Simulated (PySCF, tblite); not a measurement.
# C3H7GeN3O: geometry, infrared bands and NMR shifts

Aim: predict the infrared bands and NMR shifts of C3H7GeN3O (`COc1ncn[n]1[GeH3]`).

The runs use tblite 0.8.0 and PySCF 2.14.0, with density-fitted response routines of our own; the level of theory stands in each step. All values are computed, except where a source is named. Atoms are numbered from 0 throughout.

**1. The starting structure**

15 atoms, charge 0, multiplicity 1; geometry from: force field or distance geometry start.

Bonds of the start (Å): C0–O1 1.41, O1–C2 1.40, C2–N3 1.35, N3–C4 1.36, C4–N5 1.34, N5–N6 1.32, N6–Ge7 1.87, N6–C2 1.33, C0–H8 1.11, C0–H9 1.12, C0–H10 1.12, C4–H11 1.09, Ge7–H12 1.55, Ge7–H13 1.54, Ge7–H14 1.55.

**2. Geometry optimisation with GFN2-xTB**

The job: settings as JSON, then the geometry in Å.

```
{"job": {"kind": "relax", "xc": "GFN2-xTB", "basis": "xTB"}, "charge": 0, "multiplicity": 1}
C     -1.768100     1.767700     0.605100
O     -0.522800     1.135000     0.433200
C     -0.391600    -0.170300    -0.058600
N     -1.443300    -0.925300    -0.450900
C     -0.821600    -2.061500    -0.851500
N      0.516900    -1.987300    -0.745900
N      0.769700    -0.794200    -0.233700
Ge     2.482600    -0.105900     0.080100
H     -1.612800     2.784100     1.021100
H     -2.414200     1.188700     1.314200
H     -2.292000     1.855400    -0.377300
H     -1.346000    -2.926200    -1.247600
H      3.448800    -1.273200     0.389000
H      2.438300     0.857400     1.282500
H      2.951700     0.663700    -1.181700
```

Launch:

```
$ OMP_NUM_THREADS=1 python probes_run.py task.json out
```

The driver reads the jobs from task.json and runs them one after another.

The log of the run:

```text
step      E/eV     max force
  0    -673.63178    3.640
  1    -673.89683    0.800
  2    -673.94486    0.593
  3    -674.00693    0.597
  4    -674.03482    0.535
  5    -674.05320    0.346
  6    -674.06661    0.313
  7    -674.07653    0.246
  8    -674.08422    0.323
  9    -674.09043    0.257
 10    -674.09620    0.215
 11    -674.10170    0.207
 12    -674.10579    0.161
 13    -674.10809    0.151
 14    -674.10944    0.090
 15    -674.11038    0.071
 16    -674.11099    0.050
 17    -674.11134    0.043
 18    -674.11156    0.033
 19    -674.11175    0.031
 20    -674.11191    0.033
 21    -674.11209    0.035
 22    -674.11233    0.042
 23    -674.11264    0.047
 24    -674.11294    0.041
 25    -674.11312    0.033
 26    -674.11321    0.033
 27    -674.11331    0.030
 28    -674.11347    0.036
 29    -674.11366    0.035
 30    -674.11381    0.029
 31    -674.11391    0.022
 32    -674.11401    0.024
 33    -674.11412    0.028
 34    -674.11422    0.030
 35    -674.11430    0.027
 36    -674.11436    0.024
 37    -674.11445    0.028
 38    -674.11459    0.041
 39    -674.11477    0.049
 40    -674.11495    0.040
 41    -674.11508    0.027
 42    -674.11519    0.032
 43    -674.11534    0.034
 44    -674.11557    0.047
 45    -674.11598    0.070
 46    -674.11667    0.110
 47    -674.11759    0.123
 48    -674.11849    0.080
 49    -674.11905    0.056
 50    -674.11936    0.053
 51    -674.11965    0.057
 52    -674.11996    0.068
 53    -674.12027    0.048
 54    -674.12050    0.032
 55    -674.12065    0.030
 56    -674.12079    0.035
 57    -674.12096    0.029
 58    -674.12112    0.034
 59    -674.12134    0.047
 60    -674.12171    0.069
 61    -674.12238    0.088
 62    -674.12357    0.091
 63    -674.12533    0.099
 64    -674.12699    0.097
 65    -674.11564    0.418
 66    -674.12830    0.068
 67    -674.12858    0.049
 68    -674.12924    0.053
 69    -674.12959    0.043
 70    -674.13003    0.035
 71    -674.13046    0.050
 72    -674.13072    0.050
 73    -674.13099    0.046
 74    -674.13118    0.032
 75    -674.13130    0.032
 76    -674.13138    0.026
 77    -674.13147    0.024
 78    -674.13153    0.018
 79    -674.13156    0.007
```

Along the way: (not every step is listed)

```
step  energy from step 0 (eV)  largest force (eV/Å)
   0                   0.0000                3.6399
   1                  -0.2650                0.8004
   2                  -0.3131                0.5925
   3                  -0.3751                0.5966
   4                  -0.4030                0.5355
   5                  -0.4214                0.3457
   6                  -0.4348                0.3127
   7                  -0.4447                0.2463
   8                  -0.4524                0.3235
  14                  -0.4777                0.0905
  20                  -0.4801                0.0335
  26                  -0.4814                0.0326
  32                  -0.4822                0.0244
  38                  -0.4828                0.0408
  44                  -0.4838                0.0471
  50                  -0.4876                0.0533
  56                  -0.4890                0.0345
  62                  -0.4918                0.0915
  68                  -0.4975                0.0527
  74                  -0.4994                0.0316
  75                  -0.4995                0.0316
  76                  -0.4996                0.0256
  77                  -0.4997                0.0240
  78                  -0.4997                0.0177
  79                  -0.4998                0.0073
```

Distances of close pairs at the start and the end, largest changes first:

```
   bond  before (Å)  after (Å)  change (Å)
  O1–C2       1.401      1.330      -0.071
Ge7–H12       1.546      1.485      -0.061
Ge7–H14       1.551      1.492      -0.058
Ge7–H13       1.541      1.493      -0.049
 N6–Ge7       1.872      1.827      -0.046
  C2–N3       1.353      1.308      -0.045
  C4–N5       1.345      1.304      -0.041
  N5–N6       1.323      1.357      +0.034
```

The end geometry stands in the next job.

**3. Harmonic vibrations with GFN2-xTB**

The job: settings as JSON, then the geometry in Å.

```
{"job": {"kind": "ir", "xc": "GFN2-xTB", "basis": "xTB"}, "charge": 0, "multiplicity": 1}
C     -1.635228     1.739630     0.476623
O     -0.370471     1.112946     0.338959
C     -0.413454    -0.148771    -0.078111
N     -1.429964    -0.908899    -0.393547
C     -0.817591    -2.069278    -0.739174
N      0.482862    -2.045224    -0.649119
N      0.760499    -0.789754    -0.216626
Ge     2.391408    -0.043441     0.130204
H     -1.434636     2.760066     0.795260
H     -2.238250     1.218058     1.222849
H     -2.168985     1.732625    -0.475948
H     -1.366179    -2.931106    -1.059070
H      3.362871    -1.128300    -0.160893
H      2.363169     0.373607     1.563205
H      2.509537     1.135831    -0.776526
```

The log of the run:

```text
mode    cm-1     km/mol
  1      70.3      2.55
  2      79.7      1.46
  3     108.8      0.02
  4     109.9      2.40
  5     134.5      0.42
  6     214.6      1.49
  7     314.8      3.52
  8     327.1     37.20
  9     477.1      8.58
 10     573.7     89.49
 11     593.6     87.54
 12     642.0      0.95
 13     694.8     73.01
 14     714.8     15.70
 15     734.0    253.88
 16     795.6    106.58
 17     823.4    117.47
 18     846.2      0.18
 19     972.9      8.90
 20    1019.9      5.57
 21    1087.8     76.36
 22    1125.9      1.50
 23    1142.3      4.34
 24    1187.9     13.96
 25    1208.2     78.08
 26    1273.5     38.70
 27    1369.6    136.78
 28    1391.1      5.15
 29    1441.4      7.39
 30    1466.7      2.61
 31    1501.7    260.57
 32    1588.4    271.42
 33    2022.0     70.95
 34    2085.2    396.94
 35    2139.4    302.29
 36    2971.5     15.63
 37    2984.0     18.86
 38    3035.9      9.05
 39    3187.7     14.95
```

Which atoms move in the most intense modes:

```
cm⁻¹  km/mol                         atoms
 734   253.9  H12 33 %, H14 30 %, H13 30 %
 796   106.6  H12 57 %, H14 21 %, H13 20 %
 823   117.5            H13 48 %, H14 47 %
1370   136.8     C2 42 %, N6 19 %, N5 16 %
1502   260.6     C4 41 %, N5 25 %, C2 21 %
1588   271.4              C2 61 %, N3 21 %
2085   396.9            H14 51 %, H13 47 %
2139   302.3                      H12 85 %
```

**4. Nuclear shieldings: PBE0/pcSseg-1**

Settings changed since step 3:

```diff
@@ -1,2 +1,2 @@
-{"job": {"kind": "ir", "xc": "GFN2-xTB", "basis": "xTB"}, "charge": 0, "multiplicity": 1}
+{"job": {"kind": "nmr", "xc": "PBE0", "basis": "pcSseg-1"}, "charge": 0, "multiplicity": 1}
 C     -1.635228     1.739630     0.476623
```

With the program's defaults for keys left out, this is: GIAO PBE0/pcSseg-1 NMR shielding, non-relativistic, gas phase.

The log of the run:

```text
coarse grid: 60800 points
cycle   1  E = -2433.9681337637  dE =  9.194e-01  |g| = 1.011e+00  |ddm| = 3.730e+00
cycle   2  E = -2433.8990722416  dE =  6.906e-02  |g| = 1.148e+00  |ddm| = 1.134e+00
cycle   3  E = -2434.0628408421  dE = -1.638e-01  |g| = 1.808e-01  |ddm| = 7.135e-01
cycle   4  E = -2434.0680349663  dE = -5.194e-03  |g| = 8.705e-02  |ddm| = 1.607e-01
cycle   5  E = -2434.0692978497  dE = -1.263e-03  |g| = 2.140e-02  |ddm| = 6.415e-02
cycle   6  E = -2434.0693820981  dE = -8.425e-05  |g| = 6.076e-03  |ddm| = 1.748e-02
cycle   7  E = -2434.0693887434  dE = -6.645e-06  |g| = 2.116e-03  |ddm| = 5.294e-03
final grid: 128456 points
cycle   8  E = -2434.0693799426  dE =  1.760e-06  |g| = 3.627e-03  |ddm| = 4.003e-03
cycle   9  E = -2434.0693736665  dE =  6.276e-06  |g| = 6.549e-03  |ddm| = 6.885e-03
cycle  10  E = -2434.0693825482  dE = -8.882e-06  |g| = 5.481e-04  |ddm| = 4.609e-03
cycle  11  E = -2434.0693826080  dE = -5.979e-08  |g| = 6.151e-05  |ddm| = 3.853e-04
cycle  12  E = -2434.0693826087  dE = -7.030e-10  |g| = 1.162e-05  |ddm| = 4.561e-05
converged SCF energy = -2434.0693826087

GIAO shielding tensors (ppm)
atom      isotropic    diamagn.    paramagn.     s11        s22        s33       span
  0 C      128.684     243.727    -115.042    101.018    104.152    180.883     79.865
  1 O      245.951     401.844    -155.893    144.699    296.276    296.877    152.178
  2 C       13.726     250.905    -237.179    -48.607     24.899     64.884    113.491
  3 N       21.821     334.808    -312.987   -131.382    -28.626    225.470    356.852
  4 C       31.537     254.210    -222.673    -54.346     42.842    106.115    160.461
  5 N      -61.351     322.529    -383.880   -268.926    -51.048    135.922    404.849
  6 N       72.835     337.452    -264.616    -15.777    100.622    133.660    149.437
  7 Ge    1492.978    2757.378   -1264.400   1432.412   1435.174   1611.348    178.937
  8 H       27.596      28.529      -0.933     23.130     25.982     33.675     10.546
  9 H       27.459      28.827      -1.368     23.841     24.669     33.868     10.027
 10 H       27.390      28.804      -1.414     23.684     24.769     33.718     10.033
 11 H       24.137      29.830      -5.693     21.052     25.141     26.219      5.167
 12 H       26.786      28.953      -2.167     19.235     22.670     38.453     19.218
 13 H       26.866      29.802      -2.936     19.843     22.974     37.781     17.938
 14 H       26.874      29.801      -2.927     19.859     22.963     37.800     17.941
```

Run time: 56 s. Hardware: 1 thread of Arm Neoverse V1, shared host; peak memory 0.8 GiB.

The references, computed at this level on geometries of the same kind, shield at (ppm): 1H TMS 31.72, 13C TMS 186.9, 15N NH3 267.7, 17O H2O 336.1, 73Ge GeMe4 1331. Their shielding less the atom's gives the shift. The references are single molecules in the gas phase, so shifts against H2O, NH3, PH3, H3PO4 or CFCl3 are not on the usual liquid scales and can be off by tens of ppm. Atoms listed in one row are averaged.

```
        atoms                                              environment  σ (ppm)  δ (ppm)
           C2                           aromatic carbon bearing oxygen     13.7    173.2
           C4                 aromatic CH between two ring heteroatoms     31.5    155.4
           C0                                methyl carbon bonded to O    128.7     58.2
          H11  hydrogen on an aromatic CH between two ring heteroatoms    24.14     7.58
H12, H13, H14                      hydrogen on a germanium bonded to N    26.84     4.88
  H8, H9, H10                  hydrogen on a methyl carbon bonded to O    27.48     4.24
           O1                                             ether oxygen    246.0     90.1
           N5                       pyridine-type nitrogen of an azole    -61.4    329.1
           N3                       pyridine-type nitrogen of an azole     21.8    245.9
           N6                               pyrrole-type ring nitrogen     72.8    194.9
          Ge7                               germanium bonded to N, 3 H     1493     -162
```

The run also stored atomic charges by several schemes (e):

```
atoms  Mulliken    IAO  Hirshfeld  ESP fit
   C0     -0.01  -0.21      -0.03    -0.30
   O1     -0.50  -0.33      -0.10    -0.35
   C2      0.74   0.38       0.16     0.76
   N3     -0.50  -0.42      -0.23    -0.75
   C4      0.20   0.05       0.02     0.44
   N5     -0.23  -0.27      -0.17    -0.62
   N6     -0.70  -0.26      -0.08     0.02
  Ge7      0.52   0.65       0.38     0.42
```

Mayer bond orders: C0–O1 0.88, O1–C2 1.04, C2–N3 1.53, N3–C4 1.31, C4–N5 1.65, N5–N6 1.09, N6–Ge7 0.65, N6–C2 1.11.

Ring of atoms C2, N3, C4, N5, N6: NICS(0) -10.9, NICS(1) -10.3, NICS(1)zz -26.3 ppm (means of both faces).

Orbitals, density, ELF and potential are computed afterwards from the orbital file.

Frontier orbitals at PBE0/pcSseg-1, with the share of their density that lies nearest to each atom:

```
orbital  energy (eV)                                          lies on
   HOMO        -6.91         N5 28 %; O1 17 %; C2, C4 about 14 % each
   LUMO         0.51  H12, H13, H14 about 21 % each; Ge7 20 %; N6 9 %
```

ELF in a plane through or near 11 of the atoms.

Values, 10 rows by 14 columns:
```
0.00 0.00 0.00 0.00 0.00 0.00 0.00 0.00 0.00 0.00 0.00 0.00 0.00 0.00
0.00 0.00 0.00 0.00 0.00 0.00 0.00 0.00 0.00 0.00 0.00 0.00 0.00 0.00
0.00 0.00 0.00 0.00 0.01 0.03 0.01 0.00 0.00 0.00 0.00 0.00 0.00 0.00
0.00 0.00 0.19 0.27 0.22 0.37 0.10 0.10 0.15 0.52 1.00 0.62 0.00 0.00
0.00 0.05 1.00 1.00 0.42 0.20 0.11 0.66 0.26 0.19 0.46 0.04 0.00 0.00
0.00 0.00 0.66 0.60 0.07 0.61 0.67 0.89 0.31 0.21 0.46 0.02 0.00 0.00
0.00 0.00 0.00 0.16 0.95 0.86 0.57 0.70 0.64 0.79 0.00 0.00 0.00 0.00
0.00 0.00 0.00 0.01 0.37 0.12 0.74 0.48 0.34 0.41 0.00 0.00 0.00 0.00
0.00 0.00 0.00 0.00 0.00 0.30 0.99 0.93 0.00 0.00 0.00 0.00 0.00 0.00
0.00 0.00 0.00 0.00 0.00 0.00 0.00 0.00 0.00 0.00 0.00 0.00 0.00 0.00
```
The map spans 12.1 Å across and 11.9 Å up, centred on the molecule. Atoms in the plane (x, y in Å): C0 (2.3, 0.7), O1 (0.9, 0.8), C2 (0.3, -0.4), N3 (0.7, -1.6), C4 (-0.4, -2.3), N5 (-1.5, -1.6), N6 (-1.1, -0.3), Ge7 (-2.0, 1.2), H8 (2.7, 1.7), H11 (-0.5, -3.4), H12 (-3.5, 0.8).

On the surface of density 0.002 e/bohr³ the electrostatic potential runs from -1.73 V near N5 to 1.62 V near Ge7.

**5. Summary of results**

| quantity | value |
| --- | --- |
| strongest single infrared mode (GFN2-xTB) | 2085 cm⁻¹, 397 km/mol |
| zero-point energy (GFN2-xTB) | 63.6 kcal/mol |
| 13C shifts against TMS (PBE0/pcSseg-1) | 173.2, 155.4, 58.2 ppm |
| 1H shifts against TMS (PBE0/pcSseg-1, means over atoms taken as alike) | 7.58, 4.88, 4.24 ppm |
| 17O shifts against H2O (PBE0/pcSseg-1) | 90.1 ppm |
| 15N shifts against NH3 (PBE0/pcSseg-1) | 329.1, 245.9, 194.9 ppm |
| 73Ge shifts against GeMe4 (PBE0/pcSseg-1) | -162 ppm |
| surface potential, least and greatest | -1.73 V and 1.62 V |

In words: The optimisation took 79 steps and gained 0.500 eV; among the close pairs (by a distance rule), O1–C2 changed most, from 1.401 to 1.330 Å. All 39 modes are real, so the xTB geometry is a minimum. The strongest single mode, at 2085 cm⁻¹, moves mainly H14 and H13. Unscaled tight-binding wavenumbers are off by several per cent, some by more. Its intensities can rank the bands wrongly. At PBE0/pcSseg-1: The largest span, 405 ppm, is at N5, where the paramagnetic term is -384 ppm. NICS(1)zz of -26 ppm above the planar ring from C2 marks a diatropic (aromatic) ring current. Spin-orbit coupling is left out, which matters for shieldings and couplings at and beside the heavy atoms.
